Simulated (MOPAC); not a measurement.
**C6HF5 (pentafluorobenzene): PM6-D3H4**

What is the vertical ionisation energy of C6HF5 (pentafluorobenzene) at PM6-D3H4? 

Program for the calculation: MOPAC 23.2.5.

5 further runs of the same task are left out: 5 set aside as unsound or not needed.

## (1) The structure to begin with

The species is C6HF5 (12 atoms), meant as a singlet with charge 0. SMILES: `Fc1cc(F)c(F)c(F)c1F`. Geometry: optimised at PM6-D3H4.

Bond lengths: F1–C2 1.328 Å, C2–C3 1.397 Å, C3–C4 1.397 Å, C4–F5 1.328 Å, C4–C6 1.405 Å, C6–F7 1.328 Å, C6–C8 1.403 Å, C8–F9 1.326 Å, C2–C10 1.405 Å, C8–C10 1.403 Å, C10–F11 1.328 Å, C3–H12 1.094 Å. Some angles: F1–C2–C3 119.0°, F1–C2–C10 119.3°, C3–C2–C10 121.7°, C2–C3–C4 117.9°, C3–C4–F5 119.0°, C3–C4–C6 121.7°, F5–C4–C6 119.3°, C4–C6–F7 120.4°, C4–C6–C8 119.4°, F7–C6–C8 120.1°.

## (2) The harmonic vibrations at PM6-D3H4

The input, input.mop:

```
PM6-D3H4 FORCE THERMO(200,600,200) AUX(PRECISION=6) T=10M THREADS=1
PM6-D3H4 frequencies

F      2.062324 1    -1.782726 1     0.037058 1
C      1.064993 1    -0.906554 1     0.013239 1
C      1.247362 1     0.308596 1    -0.652289 1
C      0.183460 1     1.214554 1    -0.663759 1
F      0.334156 1     2.375529 1    -1.290125 1
C     -1.037580 1     0.927625 1    -0.030768 1
F     -2.032311 1     1.807474 1    -0.057494 1
C     -1.199525 1    -0.298486 1     0.631813 1
F     -2.346198 1    -0.583021 1     1.233476 1
C     -0.143971 1    -1.222517 1     0.655512 1
F     -0.289761 1    -2.385337 1     1.280765 1
H      2.193917 1     0.543406 1    -1.149054 1
```

Started as:

```sh
$ mopac input.mop
```

input.out:

```text
MOPAC v23.2.5
PM6-D3H4 CALCULATION RESULTS
[...]
           Empirical Formula: C6 H F5  =    12 atoms
      MOLECULAR POINT GROUP   :   C2v
[...]
 DIPOLE           X         Y         Z       TOTAL
 POINT-CHG.    -0.798     1.383    -0.000     1.597
 HYBRID         0.177    -0.307     0.000     0.354
 SUM           -0.621     1.076    -0.000     1.242
          GRADIENT NORM =   0.01202
[...]
          ZERO POINT ENERGY      36.804 KCAL/MOL
[...]
 FREQUENCY           106.91         C  4 -- C  6         +19.6% ( 78.6%)      0.0%
[...]
 FREQUENCY           127.36         C  2 -- C  3         +15.6% ( 70.6%)      0.0%
[...]
 FREQUENCY          1586.20         C  6 -- C  8         +22.4% ( 69.1%)     87.1%
[...]
 FREQUENCY          1643.22         C  2 -- C 10         +17.2% ( 58.2%)     99.9%
[...]
 FREQUENCY          1650.78         C  8 -- C 10         +14.8% ( 54.6%)     80.6%
[...]
 FREQUENCY          2739.21         C  3 -- H 12         +97.8% ( 99.9%)    100.0%
[...]
   TEMP. (K)   PARTITION FUNCTION   H.O.F.    ENTHALPY  HEAT CAPACITY ENTROPY
                                   KCAL/MOL   CAL/MOLE    CAL/K/MOL  CAL/K/MOL
 298.00  VIB.     0.8221D+02                  3821.7324    26.3389    21.5868
         ROT.     0.4569D+06                   888.2803     2.9808    28.8784
         INT.     0.3756D+08                  4710.0127    29.3197    50.4652
         TRA.     0.2106D+28                  1480.4672     4.9680    41.2634
         TOT.                     -199.208    6190.4799    34.2877    91.7286
 200.00  VIB.     0.1034D+02                  1608.3306    18.4936    12.6839
         ROT.     0.2512D+06                   596.1613     2.9808    27.6897
[...]
           FORCE CONSTANT IN CARTESIAN COORDINATES (Millidynes/A)
    ATOM   CHEMICAL       X               Y               Z
   NUMBER   SYMBOL  FORCE CONSTANT  FORCE CONSTANT  FORCE CONSTANT
      1       F        7.783519        0.827623        0.288743
      2       C       11.860332       10.387526        1.933051
      3       C       10.078385        9.714049        2.069796
      4       C       10.886904       11.360954        1.933051
      5       F        2.590368        6.020773        0.288743
      6       C       12.092452       10.180581        1.762578
      7       F        7.896354        0.782306        0.274830
      8       C       10.773600       11.628595        1.830786
      9       F        2.561803        6.098953        0.285081
     10       C       10.699901       11.573132        1.762578
[...]
 * JOB ENDED NORMALLY *
[...]
```

It took 0.46 s on 1 thread of Arm Neoverse N1, shared host.

## (3) The doublet cation: a single-point energy at PM6-D3H4

The input, c6hf5.mop:

```
PM6-D3H4 1SCF CHARGE=1 DISP AUX(PRECISION=9) THREADS=1
C6HF5 energy

F      2.062324 1    -1.782726 1     0.037058 1
C      1.064993 1    -0.906554 1     0.013239 1
C      1.247362 1     0.308596 1    -0.652289 1
C      0.183460 1     1.214554 1    -0.663759 1
F      0.334156 1     2.375529 1    -1.290125 1
C     -1.037580 1     0.927625 1    -0.030768 1
F     -2.032311 1     1.807474 1    -0.057494 1
C     -1.199525 1    -0.298486 1     0.631813 1
F     -2.346198 1    -0.583021 1     1.233476 1
C     -0.143971 1    -1.222517 1     0.655512 1
F     -0.289761 1    -2.385337 1     1.280765 1
H      2.193917 1     0.543406 1    -1.149054 1
```

Started as:

```sh
$ mopac c6hf5.mop
```

c6hf5.out (excerpt; [...] marks lines left out):

```text
MOPAC v23.2.5
PM6-D3H4 CALCULATION RESULTS
[...]
           Empirical Formula: C6 H F5  =    12 atoms
      MOLECULAR POINT GROUP   :   C2v
[...]
     SCF FIELD WAS ACHIEVED
[...]
                              SUM =         33.52674 KCAL/MOL = FINAL HEAT OF FORMATION
          TOTAL ENERGY            =      -3092.55332 EV
          ELECTRONIC ENERGY       =     -10995.88622 EV
          CORE-CORE REPULSION     =       7903.33290 EV
          COSMO AREA              =        155.48 SQUARE ANGSTROMS
          COSMO VOLUME            =        150.78 CUBIC ANGSTROMS
          IONIZATION POTENTIAL    =         16.320549 EV
          ALPHA SOMO LUMO (EV)    =        -16.321 -7.461
          BETA  SOMO LUMO (EV)    =        -16.547 -9.587
          NO. OF ALPHA ELECTRONS  =         30
          NO. OF BETA  ELECTRONS  =         29
          MOLECULAR WEIGHT        =        168.0659         POINT GROUP:  C2v
[...]
                             CARTESIAN COORDINATES
   1    F        2.062324000    -1.782726000     0.037058000
[...]
              NET ATOMIC CHARGES AND DIPOLE CONTRIBUTIONS
  ATOM NO.   TYPE          CHARGE      No. of ELECS.   s-Pop       p-Pop
    1          F           0.008598        6.9914     1.97266     5.01875
    2          C           0.323754        3.6762     1.13451     2.54174
    3          C          -0.344397        4.3444     1.11777     3.22663
    4          C           0.323760        3.6762     1.13451     2.54173
    5          F           0.008600        6.9914     1.97266     5.01874
    6          C           0.142146        3.8579     1.13878     2.71908
    7          F           0.036171        6.9638     1.97315     4.99068
    8          C           0.027432        3.9726     1.11214     2.86043
    9          F           0.027123        6.9729     1.97270     5.00018
   10          C           0.142148        3.8579     1.13878     2.71907
   11          F           0.036172        6.9638     1.97315     4.99068
   12          H           0.268492        0.7315     0.73151
 DIPOLE           X         Y         Z       TOTAL
 POINT-CHG.     2.263     0.562    -1.188     2.617
 HYBRID        -0.262    -0.065     0.138     0.303
 SUM            2.001     0.497    -1.050     2.314
[...]
                    (S**2)  =    0.833493
[...]
 * JOB ENDED NORMALLY *
[...]
```

Wall time 0.06 s (1 thread of Arm Neoverse N1, shared host).

## (4) What came out

At PM6-D3H4:

| quantity | value |
| --- | --- |
| run 2, PM6-D3H4: heat of formation | -199.2 kcal/mol |
| run 2, PM6-D3H4: lowest harmonic wavenumber | 107 cm⁻¹ |
| run 2, PM6-D3H4: highest harmonic wavenumber | 2739 cm⁻¹ |
| run 2, PM6-D3H4: zero-point energy | 154.0 kJ/mol |
| doublet cation: total energy | -113.64924 Eh |
| doublet cation: HOMO energy (over α and β) | -16.32 eV |
| doublet cation: LUMO energy (over α and β) | -9.59 eV |
| doublet cation: dispersion energy | -5.33 kJ/mol |
| doublet cation: heat of formation | 33.5 kcal/mol |
| doublet cation: ⟨S²⟩ | 0.833 |
| vertical ionisation energy (to the doublet cation) | 10.092 eV |

What this shows: Removing an electron at fixed nuclei costs 10.09 eV (233 kcal/mol). All 30 modes (run 2, PM6-D3H4) are real, so the shape is a minimum at this level.
